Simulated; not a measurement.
# C4H5FS2: molecular dynamics, part 2 of 2

The plan is to follow the molecule's vibrations and see whether its bonds hold. The start is relaxed first. Runs: 40 steps of 3 fs at constant energy, with velocities drawn for 1500 K; 115 steps of 0.5 fs under a Langevin thermostat at 3000 K. SMILES of the start: FC1C=CC1SS.

UKS B3LYP/STO-3G. Earlier steps stand in the parts before.

### Step 8. Snapshots as a file

Extended XYZ, with forces in eV/Å:

```xyz
12
time_fs=7.0 T=1007 dE=2.5827
F    -1.635   -0.588    1.595   -0.449   -0.605   -1.302
C    -1.145   -0.913    0.265   -4.301    6.647    1.933
C     0.062   -1.666    0.348    1.721   -0.880   -1.090
C     0.860   -0.754   -0.267   -2.865    1.806   -0.766
C    -0.312    0.424   -0.328    1.065   -6.410   -4.863
S    -0.200    1.706    0.736   -0.727    3.518    3.369
S     0.823    3.076   -0.488    0.929    0.102    0.638
H    -1.988   -0.999   -0.481    0.323   -1.336    0.498
H    -0.102   -2.581    0.876    1.699   -1.797    0.083
H     1.574   -0.633   -1.045    2.561   -0.811   -0.082
H    -0.518    0.725   -1.457    0.079   -0.743    2.368
H     1.912    2.911    0.349   -0.034    0.510   -0.784
12
time_fs=14.5 T=1672 dE=1.3774
F    -1.581   -0.570    1.588   -1.703    0.847    0.075
C    -1.201   -0.783    0.272    1.274   -2.346   -1.362
C     0.101   -1.695    0.350   -1.296    2.525   -1.317
C     0.853   -0.723   -0.319   -2.013   -4.415    1.747
C    -0.255    0.295   -0.426   -0.553    0.367   -1.902
S    -0.264    1.638    0.728    0.655    2.440    0.765
S     0.801    3.075   -0.430    1.207    0.174    0.927
H    -1.946   -1.093   -0.572    0.194    0.040    2.068
H     0.056   -2.667    0.884    1.056    0.151   -0.610
H     1.709   -1.041   -0.846    2.366    0.843   -0.961
H    -0.547    0.603   -1.493    0.280   -0.341    1.320
H     2.022    3.116    0.317   -1.467   -0.283   -0.750
12
time_fs=21.5 T=1324 dE=2.0172
F    -1.572   -0.478    1.531   -1.255    1.917    3.556
C    -1.224   -0.753    0.281    0.120   -4.550   -2.435
C     0.129   -1.676    0.336   -2.248   -6.290    2.642
C     0.784   -0.831   -0.345    5.997    3.376   -4.508
C    -0.281    0.223   -0.546   -0.698    1.194    3.507
S    -0.308    1.567    0.731    1.953    2.063   -0.635
S     0.762    3.092   -0.388   -4.655   -0.030   -1.615
H    -2.182   -1.106   -0.246    1.147   -0.155   -0.278
H     0.629   -2.699    0.699   -2.159    2.348   -0.349
H     1.887   -0.917   -0.658   -1.749    0.656    0.220
H    -0.723    0.617   -1.428   -0.008    0.105   -2.122
H     1.950    3.142    0.049    3.557   -0.636    2.016
12
time_fs=29.0 T=1672 dE=1.7902
F    -1.598   -0.350    1.501   -0.359    0.499    1.358
C    -1.250   -0.819    0.253    2.534   -2.652    0.205
C     0.094   -1.748    0.276    2.601    1.927   -2.453
C     0.828   -0.876   -0.549   -2.038    1.978    2.731
C    -0.345    0.223   -0.577   -0.240   -2.401    0.785
S    -0.345    1.500    0.727    2.138    2.791   -1.413
S     0.741    3.079   -0.397    0.938   -0.360    0.877
H    -2.140   -1.313   -0.125   -0.895   -0.438   -1.399
H     0.593   -2.628    0.740   -1.223   -0.062    0.288
H     1.889   -0.477   -0.688   -1.009   -1.753   -0.199
H    -0.759    0.365   -1.574   -0.191    1.181   -0.600
H     2.130    3.111    0.060   -2.255   -0.710   -0.182
12
time_fs=36.0 T=2061 dE=1.8873
F    -1.609   -0.250    1.458    0.115   -3.305   -2.042
C    -1.220   -1.009    0.201   -0.918    2.295   -0.173
C     0.122   -1.770    0.100   -1.232    1.822    0.094
C     0.775   -0.849   -0.646    1.009   -0.347    1.887
C    -0.392    0.192   -0.576   -0.689   -1.853   -5.120
S    -0.390    1.456    0.660    1.266    3.524   -0.352
S     0.742    3.062   -0.410    1.700   -1.921    2.318
H    -2.097   -1.557   -0.352    1.002    1.294    1.274
H     0.209   -2.656    0.649    1.330   -2.398    0.621
H     1.871   -0.779   -0.907   -1.145   -0.027   -0.218
H    -0.660    0.412   -1.747   -0.057    0.241    3.288
H     1.996    2.766    0.344   -2.382    0.675   -1.575
12
time_fs=43.0 T=2212 dE=2.1764
F    -1.574   -0.179    1.374    0.207   -4.561   -1.363
C    -1.168   -1.081    0.172   -3.840    4.736   -0.224
C     0.097   -1.813   -0.059    1.162   -3.970    3.411
C     0.753   -0.824   -0.660   -0.241   -1.548   -0.698
C    -0.426    0.057   -0.660   -0.594    4.231    0.108
S    -0.437    1.451    0.579    0.762    1.907   -0.175
S     0.721    3.015   -0.420   -0.631   -1.057    0.328
H    -2.100   -1.404   -0.382    0.350   -0.347    0.979
H     0.363   -2.822    0.367    0.036    0.932   -0.715
H     1.667   -0.926   -1.162    2.234    0.666   -1.022
H    -0.758    0.626   -1.554   -0.228   -1.450   -0.601
H     1.637    2.759    0.536    0.783    0.462   -0.027
12
time_fs=50.5 T=1993 dE=2.8517
F    -1.475   -0.195    1.227   -1.786   -1.381    5.122
C    -1.225   -0.973    0.170    3.006   -2.313   -3.616
C     0.106   -1.883   -0.153    3.371    1.012    1.000
C     0.784   -0.822   -0.760   -3.566   -0.891   -1.471
C    -0.497    0.043   -0.781    2.920    0.713    5.603
S    -0.512    1.465    0.481    1.083    1.956   -1.199
S     0.719    2.945   -0.440    1.582    0.690    2.347
H    -2.107   -1.493   -0.133   -1.826   -0.827   -0.879
H     0.653   -2.868    0.111   -1.700    1.125    0.058
H     1.574   -0.595   -1.506    0.500   -0.766    0.916
H    -0.990    0.311   -1.606   -2.200    1.285   -5.107
H     1.446    3.218    0.848   -1.384   -0.603   -2.775
12
time_fs=57.5 T=2133 dE=4.0997
F    -1.443   -0.196    1.185   -1.244   -2.639    2.552
C    -1.237   -0.935    0.034    1.992   -3.124   -0.873
C     0.226   -1.915   -0.209   -2.768    3.469   -0.492
C     0.741   -0.854   -0.912    3.046    2.447   -1.372
C    -0.508    0.147   -0.894    0.053   -3.511   -3.309
S    -0.540    1.459    0.383    0.082    2.138   -0.202
S     0.719    2.890   -0.426    0.143   -0.431   -6.130
H    -2.187   -1.510   -0.133    0.128    0.274   -0.912
H     0.368   -3.006   -0.125    0.462    0.297    0.376
H     1.830   -0.395   -1.486   -3.765   -2.669    2.095
H    -0.917    0.000   -2.099    0.824    2.043    3.866
H     1.065    3.468    0.622    1.048    1.707    4.402
```

On run 2: Against a set 3000 K the second half averages 2079 K with a spread of 285 K; 213 meV/atom has gone into potential energy, and a thermostat that acts over some 50 fs has not made it up in 58 fs. The bonds all hold.

### Step 9. Results

What follows sums up all 2 parts.

| quantity | value |
| --- | --- |
| relaxation of the start | 12 moves, 0.842 eV lower |
| run 1: length | 40 steps of 3 fs |
| run 1: temperature, first and last step | 1500 and 70001 K |
| run 1: temperature, second half | mean 70624 K, from 69714 to 71902 K |
| run 1: potential energy, second half | +1460 meV/atom from this run's first step |
| run 1: largest change of the total energy | 9099.68 meV/atom |
| run 1: bonds formed or broken | 4 |
| run 2: length | 115 steps of 0.5 fs |
| run 2: temperature, first and last step | 2750 and 2133 K |
| run 2: temperature, second half | mean 2079 K, from 1443 to 2601 K |
| run 2: potential energy, second half | +213 meV/atom from this run's first step |
| run 2: bonds formed or broken | 0 |

**Reading.** Mean temperatures of the second halves: none that means anything (unstable run), 2079 K. Bonds changed in run 1 (an artefact of the unstable or too long step). 58 fs on 12 atoms is far too short and small for converged averages. The nuclei move classically, without zero-point motion, which matters most for hydrogen. In so small a basis the energies are only a sketch.

Wall time of the runs with 12 atoms in the input: B3LYP/STO-3G relaxation, 2.5 min; B3LYP/STO-3G dynamics (2 runs), 11 to 18 min each. They ran on one thread of Arm Neoverse N1. Launch command: `dft run input.yaml --threads 1 --pin off --max-ram 2048MiB --backend cpu --events-out ev --progress --plain --runs-dir out`. Each time covers all that its run computed. The hosts were shared, and the program was a development build.
